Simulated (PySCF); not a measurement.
# CHBrCl2 (bromodichloromethane): levels of theory compared

We compute a comparison of 6 runs (HF/STO-3G, HF/3-21G, HF/def2-SVP, PBE0/def2-SVP, B3LYP/6-31G*, BLYP/def2-TZVP) of CHBrCl2 (bromodichloromethane). Input form: a Python script.

The calculation is run with PySCF 2.14.0.

1 further run of the same task is left out (set aside as unsound or not needed).

## Step 1: The structure to begin with

CHBrCl2 has 5 atoms, charge 0, and is taken as a singlet. SMILES: `ClC(Cl)Br`. The coordinates come from a PBE0-D4/def2-TZVP relaxation.

Bond lengths: Cl1–C2 1.754 Å, C2–Cl3 1.754 Å, C2–Br4 1.934 Å, C2–H5 1.084 Å. Angles: Cl1–C2–Cl3 111.5°, Cl1–C2–Br4 111.2°, Cl3–C2–Br4 111.2°, Cl1–C2–H5 108.1°, Cl3–C2–H5 108.1°, Br4–C2–H5 106.3°.

## Step 2: Energy and forces at HF/STO-3G (run 1)

input.py reads:

```python
from pyscf import gto

mol = gto.M(
    atom='''
Cl  -0.545310   0.154210   1.648620
C    0.079970   0.086060   0.011540
Cl   1.215390  -1.235370  -0.189200
Br  -1.353490  -0.018800  -1.282480
H    0.603440   1.013890  -0.188490
''',
    max_memory=1860,
    basis='sto-3g',
    verbose=4,
)

mf = mol.RHF()
mf.conv_tol = 1e-10
mf.kernel()
if not mf.converged:
    mf = mf.newton().run(mf.mo_coeff, mf.mo_occ)

e_final = mf.e_tot
print('E(%s) = %.9f' % ('HF', e_final))
grad = mf.nuc_grad_method().kernel()
dip = mf.dip_moment()
pop, q = mf.mulliken_pop()
```

The run is started by

```sh
$ OMP_NUM_THREADS=1 python input.py
```

Output:

```text
PySCF version 2.14.0

[... 57 lines left out ...]
converged SCF energy = -3491.7889002742
[... 12 lines left out ...]
Dipole moment(X, Y, Z, Debye):  0.22237,  1.39674, -0.84304
[... 48 lines left out ...]
charge of    4H =      0.14230
```

It took 2.9 s on 1 thread of Intel Xeon at 2.70GHz, shared host; peak memory 0.12 GiB.

## Step 3: Energy and forces at HF/3-21G (run 2)

job.py reads:

```python
from pyscf import gto, scf

mol = gto.M(
    atom='''
Cl    -0.545310     0.154210     1.648620
C      0.079970     0.086060     0.011540
Cl     1.215390    -1.235370    -0.189200
Br    -1.353490    -0.018800    -1.282480
H      0.603440     1.013890    -0.188490
''',
    spin=0,
    verbose=3,
    charge=0,
    max_memory=1860,
    basis='3-21g',
)

hf = scf.RHF(mol)
hf.conv_tol = 1e-10
hf.kernel()
if not hf.converged:
    hf = hf.newton().run(hf.mo_coeff, hf.mo_occ)

e_final = hf.e_tot
print('E = %.10f Eh' % e_final)
grad = hf.nuc_grad_method().kernel()
hf.analyze()
```

The run is started by

```sh
$ OMP_NUM_THREADS=1 python job.py
```

Output:

```text
converged SCF energy = -3512.83425618076
[... 12 lines left out ...]
MO #3   energy= -104.136852350091  occ= 2
[... 6 lines left out ...]
MO #10  energy= -10.5334869646668  occ= 2
[... 6 lines left out ...]
MO #17  energy= -7.99249601684582  occ= 2
[... 6 lines left out ...]
MO #24  energy= -3.10490092858596  occ= 2
[... 6 lines left out ...]
MO #31  energy= -0.620081497281658 occ= 2
[... 6 lines left out ...]
MO #38  energy= -0.424937144177819 occ= 2
[... 6 lines left out ...]
MO #45  energy= 0.715209903944812  occ= 0
[... 6 lines left out ...]
MO #52  energy= 0.907994434288709  occ= 0
[... 6 lines left out ...]
MO #59  energy= 1.94079166751449   occ= 0
[... 6 lines left out ...]
Dipole moment(X, Y, Z, Debye):  0.32983,  1.36408, -0.71540
```

It took 3.3 s on 1 thread of Intel Xeon at 2.70GHz, shared host; peak memory 0.13 GiB.

Runs 3 to 5 aren't shown in full; the table further down has their settings and results.

## Step 4: Energy and gradient at BLYP/def2-TZVP (run 6)

job.py reads:

```python
import pyscf.grad
from pyscf import gto, dft

system = gto.Mole()
system.atom = '''
Cl      -0.545310       0.154210       1.648620
C        0.079970       0.086060       0.011540
Cl       1.215390      -1.235370      -0.189200
Br      -1.353490      -0.018800      -1.282480
H        0.603440       1.013890      -0.188490
'''
system.max_memory = 1860
system.charge = 0
system.verbose = 4
system.basis = 'def2-tzvp'
system.build()

myscf = dft.RKS(system, xc='blyp')
myscf.conv_tol = 1e-10
myscf.grids.level = 5
myscf.kernel()
if not myscf.converged:
    myscf = myscf.newton().run(myscf.mo_coeff, myscf.mo_occ)

energy = myscf.e_tot
print('E(%s) = %.9f' % ('BLYP', energy))
grad = myscf.Gradients().kernel()
dip = myscf.dip_moment()
pop, q = myscf.mulliken_pop()
```

The run is started by

```sh
$ OMP_NUM_THREADS=1 python job.py
```

Output:

```text
PySCF version 2.14.0

[... 77 lines left out ...]
converged SCF energy = -3533.29456996512
[... 13 lines left out ...]
Dipole moment(X, Y, Z, Debye):  0.53283,  0.81153, -0.10313
[... 165 lines left out ...]
charge of    4H =      0.15445
```

Run time: 87 s. Hardware: 1 thread of Intel Xeon at 2.70GHz, shared host; peak memory 1.9 GiB.

## Step 5: Overview of the runs

```csv
run,level,integration grid,Cartesian functions,energy (Eh),dipole moment (D),HOMO energy (eV),LUMO energy (eV),wall time
1,HF/STO-3G,–,no,-3491.788900,1.65,-9.61,7.01,2.9 s
2,HF/3-21G,–,no,-3512.834256,1.58,-11.56,2.69,3.3 s
3,HF/def2-SVP,–,no,-3529.197742,1.24,-11.49,3.12,8.7 s
4,PBE0/def2-SVP,5,no,-3531.969018,1.09,-8.32,-0.92,26 s
5,B3LYP/6-31G* (Cartesian functions),5,yes,-3532.963021,1.18,-8.14,-1.54,39 s
6,BLYP/def2-TZVP,5,no,-3533.294570,0.98,-6.93,-2.18,87 s
```

## Step 6: Outcome

| quantity | value |
| --- | --- |
| run 6: total energy | -3533.29457 Eh |
| run 6: dipole moment | 0.98 D |
| run 6: HOMO energy | -6.93 eV |
| run 6: LUMO energy | -2.18 eV |
| run 6: HOMO–LUMO gap | 4.75 eV |
| run 6: largest force on an atom | 0.969 eV/Å |

What this shows: The dipole moment (its size) runs from 0.98 D (BLYP/def2-TZVP) to 1.65 D (HF/STO-3G). The two ends differ in method and basis. The HOMO–LUMO gap runs from 4.75 eV (BLYP/def2-TZVP) to 16.62 eV (HF/STO-3G). Totals of different functionals can't be ranked against each other. In run 1 the basis is minimal, so the values are rough. All runs together took 2.8 min, the longest 87 s.
